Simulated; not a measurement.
**CAM-B3LYP/6-31G(d) (spherical functions) run of CH4BFSe (SMILES CB(F)[SeH])**

Aim: the vertical ionisation energy of CH4BFSe at CAM-B3LYP/6-31G* (spherical functions), from 2 runs. 

The results are computed with an electronic-structure code.

96 further runs of the same task are left out: 96 set aside as unsound or not needed. Runs told in other sessions of the task aren't counted.

## Step 1: Starting point

CH4BFSe has 8 atoms, charge 0, and is taken as a singlet. SMILES: `CB(F)[SeH]`. Geometry: relaxed at PBE0-D4/def2-TZVP. This is one conformer, not always the lowest.

Bond lengths: C1–B2 1.557 Å, B2–F3 1.330 Å, B2–Se4 1.950 Å, C1–H5 1.096 Å, C1–H6 1.089 Å, C1–H7 1.095 Å, Se4–H8 1.466 Å. Angles: C1–B2–F3 119.3°, C1–B2–Se4 126.3°, F3–B2–Se4 114.5°, B2–C1–H5 109.2°, B2–C1–H6 114.6°, B2–C1–H7 109.4°, B2–Se4–H8 94.6°, H5–C1–H6 108.5°, H5–C1–H7 106.2°, H6–C1–H7 108.6°.

## Step 2: A single-point energy at CAM-B3LYP/6-31G(d) (spherical functions)

Contents of molecule.yaml:

```yaml
crystal:
  periodic: [false, false, false]
  atoms:
    - {symbol: C, position_ang: [0.031600, 0.924800, -0.033200]}
    - {symbol: B, position_ang: [0.433300, -0.535500, -0.395600]}
    - {symbol: F, position_ang: [1.392300, -0.742200, -1.294100]}
    - {symbol: Se, position_ang: [-0.342700, -2.163400, 0.345700]}
    - {symbol: H, position_ang: [-0.308800, 1.440600, -0.937900]}
    - {symbol: H, position_ang: [-0.746600, 1.005800, 0.724100]}
    - {symbol: H, position_ang: [0.915800, 1.469900, 0.314200]}
    - {symbol: H, position_ang: [-1.283000, -1.457200, 1.221200]}
basis:
  gaussian:
    orbitals: 6-31G_st_-spherical.json
total_charge: 0
hamiltonian:
  xc: {name: CAM-B3LYP}
accuracy: high
output: {orbitals: {seedname: orbitals}}
```

The basis set 6-31G* is read from a file made from the Basis Set Exchange's data (not shown).

On the command line:

```sh
$ dft run molecule.yaml --threads 1 --pin off --max-ram 2610MiB --events-out events.jsonl --progress --plain --runs-dir runs
```

What it wrote:

```text
Warning: RAYON_NUM_THREADS=1 ignored (pool sized by the plan → 1); use --threads N
Functional definition: CAM-B3LYP
  name "CAM-B3LYP"
  parameter alpha = 0.19
  parameter beta = 0.46
  parameter omega = 0.33/bohr
  parameter ac = 0.81
  exchange = (1 - alpha - beta)*b88_x + beta*b88_x_sr(omega) + alpha*exact_x + beta*exact_x_lr(omega)
  correlation = (1 - ac)*vwn5_c + ac*lyp_c
1805 factors; integrals over basis functions are off by at most 1.3e-8 eV
372 factors; integrals over basis functions are off by at most 2.5e-9 eV
mean field evaluation 1: about -69837.6765 eV, gradient 3.8e1 eV
mean field evaluation 2: about -69838.2263 eV, gradient 3.6e1 eV
mean field evaluation 4: about -69840.5848 eV, gradient 1.2e0 eV
mean field evaluation 8: about -69840.7216 eV, gradient 4.5e-2 eV
mean field evaluation 16: about -69840.7216 eV, gradient 9.2e-6 eV
mean field -69840.72161780 eV, -2566.5991797129 hartree, gradient 5.9e-8 eV, S^2 0.000000; 0 other end points of the search recorded, 0 dependent functions left out
reference -69840.72163391 eV, -2566.5991803047 hartree; 29, 29 occupied and 53, 53 virtual orbitals, 1805 factors
Total energy: -69840.72163391 eV, -2566.5991803047 hartree
```

It took 8.1 s on 1 thread of Arm Neoverse V2, shared host; peak memory 0.31 GiB.

## Step 3: The doublet cation

Contents of in.yaml:

```yaml
basis:
  gaussian:
    orbitals: 6-31G_st_-spherical.json
crystal:
  periodic: [false, false, false]
  atoms:
    - {symbol: C, position_ang: [0.031600, 0.924800, -0.033200]}
    - {symbol: B, position_ang: [0.433300, -0.535500, -0.395600]}
    - {symbol: F, position_ang: [1.392300, -0.742200, -1.294100]}
    - {symbol: Se, position_ang: [-0.342700, -2.163400, 0.345700]}
    - {symbol: H, position_ang: [-0.308800, 1.440600, -0.937900]}
    - {symbol: H, position_ang: [-0.746600, 1.005800, 0.724100]}
    - {symbol: H, position_ang: [0.915800, 1.469900, 0.314200]}
    - {symbol: H, position_ang: [-1.283000, -1.457200, 1.221200]}
total_charge: 1
magnetization:
  spin_polarized: true
  initial_magnetization: 1
hamiltonian:
  xc: {name: CAM-B3LYP}
accuracy: high
output: {orbitals: {seedname: orbitals}}
```

The basis set 6-31G* is read from a file made from the Basis Set Exchange's data (not shown).

On the command line:

```sh
$ dft run in.yaml --threads 1 --pin off --max-ram 2610MiB --events-out events.jsonl --progress --plain --runs-dir runs
```

What it wrote, shortened:

```text
Warning: RAYON_NUM_THREADS=1 ignored (pool sized by the plan → 1); use --threads N
[... 2 set-up lines as earlier in the session ...]
[...]
1803 factors; integrals over basis functions are off by at most 1.3e-8 eV
372 factors; integrals over basis functions are off by at most 2.5e-9 eV
[...]
mean field -69830.96653485 eV, -2566.2406870266 hartree, gradient 5.6e-8 eV, S^2 0.752799; 2 other end points of the search recorded, 0 dependent functions left out
reference -69830.96655092 eV, -2566.2406876170 hartree; 29, 28 occupied and 53, 54 virtual orbitals, 1803 factors
Total energy: -69830.96655092 eV, -2566.2406876170 hartree
```

Run time: 18 s. Hardware: 1 thread of Arm Neoverse V2, shared host; peak memory 0.47 GiB.

## Step 4: Results

Level: CAM-B3LYP/6-31G* (spherical functions).

| quantity | value |
| --- | --- |
| singlet CH4BFSe: total energy | -2566.59918 Eh |
| singlet CH4BFSe: HOMO energy | -8.56 eV |
| singlet CH4BFSe: LUMO energy | 1.22 eV |
| singlet CH4BFSe: HOMO–LUMO gap | 9.78 eV |
| doublet cation: total energy | -2566.24069 Eh |
| doublet cation: HOMO energy (highest over α and β) | -16.11 eV |
| doublet cation: LUMO energy (lowest over α and β) | -10.98 eV |
| doublet cation: ⟨S²⟩ | 0.753 |
| vertical ionisation energy (to the doublet cation) | 9.755 eV |

Removing an electron at fixed nuclei costs 9.76 eV (225 kcal/mol). −ε(HOMO) before ionisation, 8.56 eV, is 1.19 eV below this ionisation energy.
